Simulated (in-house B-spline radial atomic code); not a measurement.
# Tc³⁵⁺: excited configurations in jj coupling

Aim: the energies of several excited configurations of Tc³⁵⁺ above a reference configuration, each from its own self-consistent run.

Program: in-house B-spline radial atomic code version 1. Level of theory: Dirac-Hartree-Fock, average of configuration, Fermi nucleus, basis-set limit. These are calculated values, not measurements, unless marked.

## 1. Starting point

- element: technetium (Z = 43)
- charge: +35
- electrons: 8
- configuration: 1s2 2s2 2p-2 2p+2
- Hamiltonian: Dirac-Coulomb
- nucleus: Fermi, rms radius 4.411 fm

In configurations, a minus sign after the shell means j = l − 1/2 and a plus sign j = l + 1/2; the count of electrons follows.

Input settings:

```ini
Z = 43
electrons = 8.0
configuration = 1s2 2s2 2p-2 2p+2
hamiltonian = dirac
method = hf
spin_polarised = False
nucleus = fermi
rms_radius = 4.411169945885085
mass_number = 97
atomic_mass = 96.90636072
speed_of_light = 137.035999084
```

The reference is known from an earlier run: -3072.030207 hartree in all. Up to eight levels, counted from the top:

```tsv
orbital	occupation	energy (eV)	<r> (bohr)
1s1/2	2	-23543.5	0.03418
2s1/2	2	-5173.54	0.1438
2p1/2	2	-4996.74	0.1217
2p3/2	2	-4872.76	0.1259
```

## 2. Run with 1s2 2s2 2p+3 5d+1

The settings differ from step 1 so:

```diff
@@ -2,3 +2,3 @@
 electrons = 8.0
-configuration = 1s2 2s2 2p-2 2p+2
+configuration = 1s2 2s2 2p+3 5d+1
 hamiltonian = dirac
```

Results of the run (chosen fields of its result record, rounded):

```text
{
  "status": "converged",
  "scf [iteration, energy, orbital gradient]": [
    [1, -2900.94270675, 3.8],
    [2, -2909.76405658, 0.0663],
    [3, -2909.76680846, 0.0325],
    [4, -2909.76746955, 0.016],
    [5, -2909.76767864, 0.000328],
    [6, -2909.76767873, 3.94e-06],
    [7, -2909.76767873, 4.08e-08]
  ],
  "energy [hartree]": {"total": -2909.76767873, "kinetic": 3041.12542885, "nuclear": -6143.71298722, "coulomb": 242.317144253, "exact_exchange": -49.4972646146},
  "breit [hartree]": {"gaunt": 1.779625, "retardation": -0.1266546, "frequency_dependence": -0.01265628},
  "qed [hartree]": {"self_energy": 1.9343, "uehling": -0.2260331, "wichmann_kroll": 0.003554012},
  "recoil [hartree]": 0.01429481,
  "total_with_corrections [hartree]": -2906.40124942,
  "orbitals [hartree, bohr; first row names the columns]": [
    ["name", "occ", "eps", "<r>"],
    ["1s1/2", 2.0, -873.63389, 0.034143],
    ["2s1/2", 2.0, -194.84077, 0.1427],
    ["2p3/2", 3.0, -184.56752, 0.12452],
    ["5d5/2", 1.0, -26.295927, 0.94286]
  ],
  "sum_r [bohr^k]": {"-1": 142.8785, "1": 1.670116, "2": 1.116284},
  "energy_minus_base [hartree]": 162.262528,
  "energy_minus_base_with_corrections [hartree]": 161.985454
}
```

Run time: 0.31 s. Hardware: 1 thread, shared host.

energy_minus_base is the energy less that of the reference run.

Radial density 4πr²n(r) and radial functions P(r) = rR(r):

```tsv
r (bohr)	4πr²n	2p3/2	5d5/2
0.00254	4.618	0.0145	0.0000
0.00371	8.573	0.0300	0.0001
0.00540	15.11	0.0607	0.0003
0.00788	25.01	0.1214	0.0009
0.0115	37.52	0.2372	0.0025
0.0168	48.85	0.4484	0.0073
0.0244	52.02	0.7992	0.0200
0.0357	43.17	1.3402	0.0530
0.0520	31.61	2.0146	0.1292
0.0758	32.69	2.6135	0.2826
0.111	38.51	2.7358	0.5226
0.161	26.15	2.1116	0.7067
0.235	6.816	1.0399	0.4661
0.343	0.6036	0.2667	-0.4125
0.500	0.6910	0.0266	-0.8283
0.730	0.2264	0.0007	0.4756
1.06	1.579	0.0000	1.2565
1.55	0.1613	0.0000	0.4015
2.26	0.0004009	0.0000	0.0200
3.30	5.433e-09	0.0000	0.0001
```

On the record's full grid the radial density has clear maxima near r = 0.024, 0.11, 0.41, 1.1 bohr.

## 3. Run with 1s2 2s1 2p+4 4s1

The settings differ from step 2 so:

```diff
@@ -2,3 +2,3 @@
 electrons = 8.0
-configuration = 1s2 2s2 2p+3 5d+1
+configuration = 1s2 2s1 2p+4 4s1
 hamiltonian = dirac
```

Main fields:

```text
{
  "status": "converged",
  "scf [iteration, energy, orbital gradient]": [
    [1, -2906.35741935, 5.33],
    [2, -2915.87709038, 0.79],
    [3, -2915.86726984, 0.332],
    [4, -2915.8659566, 0.131],
    [5, -2915.86709974, 0.0507],
    [6, -2915.86719201, 0.00503],
    [7, -2915.8671879, 0.0118],
    [8, -2915.86719069, 0.000406],
    [9, -2915.86719075, 0.000318],
    [10, -2915.86719075, 2.89e-05],
    [11, -2915.86719075, 9.9e-07],
    [12, -2915.86719075, 1.62e-07]
  ],
  "energy [hartree]": {"total": -2915.86719075, "kinetic": 3037.68947246, "nuclear": -6155.43905784, "coulomb": 251.498882619, "exact_exchange": -49.6164880007},
  "breit [hartree]": {"gaunt": 1.832817, "retardation": -0.1482835, "frequency_dependence": -0.01761261},
  "qed [hartree]": {"self_energy": 1.844297, "uehling": -0.2152484, "wichmann_kroll": 0.003385944},
  "recoil [hartree]": 0.0136474,
  "total_with_corrections [hartree]": -2912.55418853,
  "orbitals [hartree, bohr; first row names the columns]": [
    ["name", "occ", "eps", "<r>"],
    ["1s1/2", 2.0, -871.87978, 0.034174],
    ["2s1/2", 1.0, -192.64727, 0.14447],
    ["2p3/2", 4.0, -182.99776, 0.12481],
    ["4s1/2", 1.0, -45.586946, 0.6171]
  ],
  "sum_r [bohr^k]": {"-1": 143.1511, "1": 1.329173, "2": 0.5334052},
  "energy_minus_base [hartree]": 156.163016,
  "energy_minus_base_with_corrections [hartree]": 155.832515
}
```

Run time: 0.37 s. Hardware: 1 thread, shared host.

## 4. Configuration 1s2 2s1 2p+4 3d+1

The settings differ from step 3 so:

```diff
@@ -2,3 +2,3 @@
 electrons = 8.0
-configuration = 1s2 2s1 2p+4 4s1
+configuration = 1s2 2s1 2p+4 3d+1
 hamiltonian = dirac
```

Main fields:

```text
{
  "status": "converged",
  "scf [iteration, energy, orbital gradient]": [
    [1, -2936.4170178, 5.25],
    [2, -2945.78975715, 0.139],
    [3, -2945.7966954, 0.0675],
    [4, -2945.79832173, 0.0329],
    [5, -2945.79881973, 0.000852],
    [6, -2945.79882027, 8.18e-06],
    [7, -2945.79882027, 3.9e-08]
  ],
  "energy [hartree]": {"total": -2945.79882027, "kinetic": 3066.12746972, "nuclear": -6226.71341635, "coulomb": 264.885402606, "exact_exchange": -50.0982762389},
  "breit [hartree]": {"gaunt": 1.838601, "retardation": -0.152619, "frequency_dependence": -0.01774133},
  "qed [hartree]": {"self_energy": 1.832768, "uehling": -0.2139388, "wichmann_kroll": 0.003365509},
  "recoil [hartree]": 0.0134938,
  "total_with_corrections [hartree]": -2942.49489049,
  "orbitals [hartree, bohr; first row names the columns]": [
    ["name", "occ", "eps", "<r>"],
    ["1s1/2", 2.0, -869.98843, 0.034172],
    ["2s1/2", 1.0, -192.71551, 0.14295],
    ["2p3/2", 4.0, -181.18355, 0.12504],
    ["3d5/2", 1.0, -73.585108, 0.28235]
  ],
  "sum_r [bohr^k]": {"-1": 144.8086, "1": 0.9937938, "2": 0.1942382},
  "energy_minus_base [hartree]": 126.231387,
  "energy_minus_base_with_corrections [hartree]": 125.891813
}
```

It took 0.3 s on 1 thread, shared host.

## 5. Run with 1s2 2s1 2p-2 2p+2 5g+1

The settings differ from step 4 so:

```diff
@@ -2,3 +2,3 @@
 electrons = 8.0
-configuration = 1s2 2s1 2p+4 3d+1
+configuration = 1s2 2s1 2p-2 2p+2 5g+1
 hamiltonian = dirac
```

Main fields:

```text
{
  "status": "converged",
  "scf [iteration, energy, orbital gradient]": [
    [1, -2898.0704856, 5.23],
    [2, -2907.89162442, 0.15],
    [3, -2907.8999969, 0.0725],
    [4, -2907.90196213, 0.0351],
    [5, -2907.90256442, 0.00114],
    [6, -2907.9025651, 1.78e-05],
    [7, -2907.9025651, 2.98e-08]
  ],
  "energy [hartree]": {"total": -2907.9025651, "kinetic": 3048.24955797, "nuclear": -6155.99040177, "coulomb": 244.912199957, "exact_exchange": -45.0739212638},
  "breit [hartree]": {"gaunt": 1.961334, "retardation": -0.1464568, "frequency_dependence": -0.009432124},
  "qed [hartree]": {"self_energy": 1.813809, "uehling": -0.2144224, "wichmann_kroll": 0.003373729},
  "recoil [hartree]": 0.01345732,
  "total_with_corrections [hartree]": -2904.48090228,
  "orbitals [hartree, bohr; first row names the columns]": [
    ["name", "occ", "eps", "<r>"],
    ["1s1/2", 2.0, -871.85907, 0.03418],
    ["2s1/2", 1.0, -194.88435, 0.14277],
    ["2p1/2", 2.0, -188.20395, 0.12071],
    ["2p3/2", 2.0, -183.55737, 0.12481],
    ["5g9/2", 1.0, -25.939156, 0.76283]
  ],
  "sum_r [bohr^k]": {"-1": 143.1639, "1": 1.465001, "2": 0.735063},
  "energy_minus_base [hartree]": 164.127642,
  "energy_minus_base_with_corrections [hartree]": 163.905801
}
```

Wall time 0.46 s (1 thread, shared host).

## 6. Configuration 1s2 2s2 2p-2 2p+1 6g+1

The settings differ from step 5 so:

```diff
@@ -2,3 +2,3 @@
 electrons = 8.0
-configuration = 1s2 2s1 2p-2 2p+2 5g+1
+configuration = 1s2 2s2 2p-2 2p+1 6g+1
 hamiltonian = dirac
```

Main fields:

```text
{
  "status": "converged",
  "scf [iteration, energy, orbital gradient]": [
    [1, -2901.94570833, 3.79],
    [2, -2911.04761382, 0.0616],
    [3, -2911.05157467, 0.0301],
    [4, -2911.05252582, 0.0148],
    [5, -2911.0528266, 0.000561],
    [6, -2911.05282677, 1.32e-05],
    [7, -2911.05282677, 1.13e-07]
  ],
  "energy [hartree]": {"total": -2911.05282677, "kinetic": 3062.6150267, "nuclear": -6165.92965098, "coulomb": 241.907853379, "exact_exchange": -49.6460558718},
  "breit [hartree]": {"gaunt": 1.946925, "retardation": -0.1255693, "frequency_dependence": -0.004390885},
  "qed [hartree]": {"self_energy": 1.915227, "uehling": -0.2264747, "wichmann_kroll": 0.003561575},
  "recoil [hartree]": 0.01417868,
  "total_with_corrections [hartree]": -2907.5293688,
  "orbitals [hartree, bohr; first row names the columns]": [
    ["name", "occ", "eps", "<r>"],
    ["1s1/2", 2.0, -873.33228, 0.034152],
    ["2s1/2", 2.0, -195.05115, 0.14274],
    ["2p1/2", 2.0, -189.52067, 0.12049],
    ["2p3/2", 1.0, -184.96596, 0.12455],
    ["6g9/2", 1.0, -18.016847, 1.2204]
  ],
  "sum_r [bohr^k]": {"-1": 143.3951, "1": 1.939693, "2": 1.780887},
  "energy_minus_base [hartree]": 160.97738,
  "energy_minus_base_with_corrections [hartree]": 160.857334
}
```

It took 0.45 s on 1 thread, shared host.

## 7. 1s2 2s2 2p-1 2p+3

The settings differ from step 6 so:

```diff
@@ -2,3 +2,3 @@
 electrons = 8.0
-configuration = 1s2 2s2 2p-2 2p+1 6g+1
+configuration = 1s2 2s2 2p-1 2p+3
 hamiltonian = dirac
```

Main fields:

```text
{
  "status": "converged",
  "scf [iteration, energy, orbital gradient]": [
    [1, -3058.40116513, 3.74],
    [2, -3067.47086062, 0.092],
    [3, -3067.4803813, 0.0442],
    [4, -3067.48258961, 0.0212],
    [5, -3067.48325526, 0.000869],
    [6, -3067.48325619, 6.27e-06],
    [7, -3067.48325619, 5.52e-08]
  ],
  "energy [hartree]": {"total": -3067.48325619, "kinetic": 3210.00446355, "nuclear": -6512.07199672, "coulomb": 286.636006439, "exact_exchange": -52.0517294598},
  "breit [hartree]": {"gaunt": 2.007128, "retardation": -0.155977, "frequency_dependence": -0.01277844},
  "qed [hartree]": {"self_energy": 1.927531, "uehling": -0.225716, "wichmann_kroll": 0.003549806},
  "recoil [hartree]": 0.01447781,
  "total_with_corrections [hartree]": -3063.92504073,
  "orbitals [hartree, bohr; first row names the columns]": [
    ["name", "occ", "eps", "<r>"],
    ["1s1/2", 2.0, -865.57925, 0.034178],
    ["2s1/2", 2.0, -190.21493, 0.14375],
    ["2p1/2", 1.0, -184.09585, 0.12159],
    ["2p3/2", 3.0, -179.07159, 0.12583]
  ],
  "sum_r [bohr^k]": {"-1": 151.445, "1": 0.8549431, "2": 0.1271483},
  "energy_minus_base [hartree]": 4.54695091,
  "energy_minus_base_with_corrections [hartree]": 4.4616625
}
```

Run time: 0.29 s. Hardware: 1 thread, shared host.

## 8. 1s2 2s2 2p+4

The settings differ from step 7 so:

```diff
@@ -2,3 +2,3 @@
 electrons = 8.0
-configuration = 1s2 2s2 2p-1 2p+3
+configuration = 1s2 2s2 2p+4
 hamiltonian = dirac
```

Main fields:

```text
{
  "status": "converged",
  "scf [iteration, energy, orbital gradient]": [
    [1, -3053.51931931, 3.74],
    [2, -3062.4653572, 0.0899],
    [3, -3062.46948781, 0.0438],
    [4, -3062.4704705, 0.0214],
    [5, -3062.47077725, 0.000497],
    [6, -3062.47077743, 2.43e-06],
    [7, -3062.47077743, 4.79e-08]
  ],
  "energy [hartree]": {"total": -3062.47077744, "kinetic": 3195.07335249, "nuclear": -6491.16248469, "coulomb": 292.561398224, "exact_exchange": -58.9430434583},
  "breit [hartree]": {"gaunt": 1.96608, "retardation": -0.1559896, "frequency_dependence": -0.01682566},
  "qed [hartree]": {"self_energy": 1.936908, "uehling": -0.2255087, "wichmann_kroll": 0.003546242},
  "recoil [hartree]": 0.0145242,
  "total_with_corrections [hartree]": -3058.94804331,
  "orbitals [hartree, bohr; first row names the columns]": [
    ["name", "occ", "eps", "<r>"],
    ["1s1/2", 2.0, -865.96082, 0.034174],
    ["2s1/2", 2.0, -190.31011, 0.14371],
    ["2p3/2", 4.0, -179.07764, 0.1258]
  ],
  "sum_r [bohr^k]": {"-1": 150.9587, "1": 0.8589463, "2": 0.1282332},
  "energy_minus_base [hartree]": 9.55942967,
  "energy_minus_base_with_corrections [hartree]": 9.43865992
}
```

Run time: 0.18 s. Hardware: 1 thread, shared host.

## 9. All configurations in order

| net move | configuration | energy above the reference (eV) | with Breit, QED, recoil (eV) | largest <r> (bohr) |
| --- | --- | --- | --- | --- |
| 2p1/2 → 2p3/2 | 1s2 2s2 2p-1 2p+3 | 123.73 | 121.41 | 0.144 |
| 2×2p1/2 → 2×2p3/2 | 1s2 2s2 2p+4 | 260.13 | 256.84 | 0.144 |
| 2×2p1/2, 2s → 2×2p3/2, 3d5/2 | 1s2 2s1 2p+4 3d+1 | 3434.93 | 3425.69 | 0.282 |
| 2×2p1/2, 2s → 2×2p3/2, 4s | 1s2 2s1 2p+4 4s1 | 4249.41 | 4240.42 | 0.617 |
| 2p3/2 → 6g9/2 | 1s2 2s2 2p-2 2p+1 6g+1 | 4380.42 | 4377.15 | 1.22 |
| 2×2p1/2 → 2p3/2, 5d5/2 | 1s2 2s2 2p+3 5d+1 | 4415.39 | 4407.85 | 0.943 |
| 2s → 5g9/2 | 1s2 2s1 2p-2 2p+2 5g+1 | 4466.14 | 4460.10 | 0.763 |

At the bottom stands 2p1/2 → 2p3/2 (123.73 eV), at the top 2s → 5g9/2 (4466.14 eV). Two partly filled shells share a symmetry and can mix in the average, which may lower the energy, for: 2×2p1/2, 2s → 2×2p3/2, 4s. These are averages over configurations, without correlation, not spectroscopic levels.
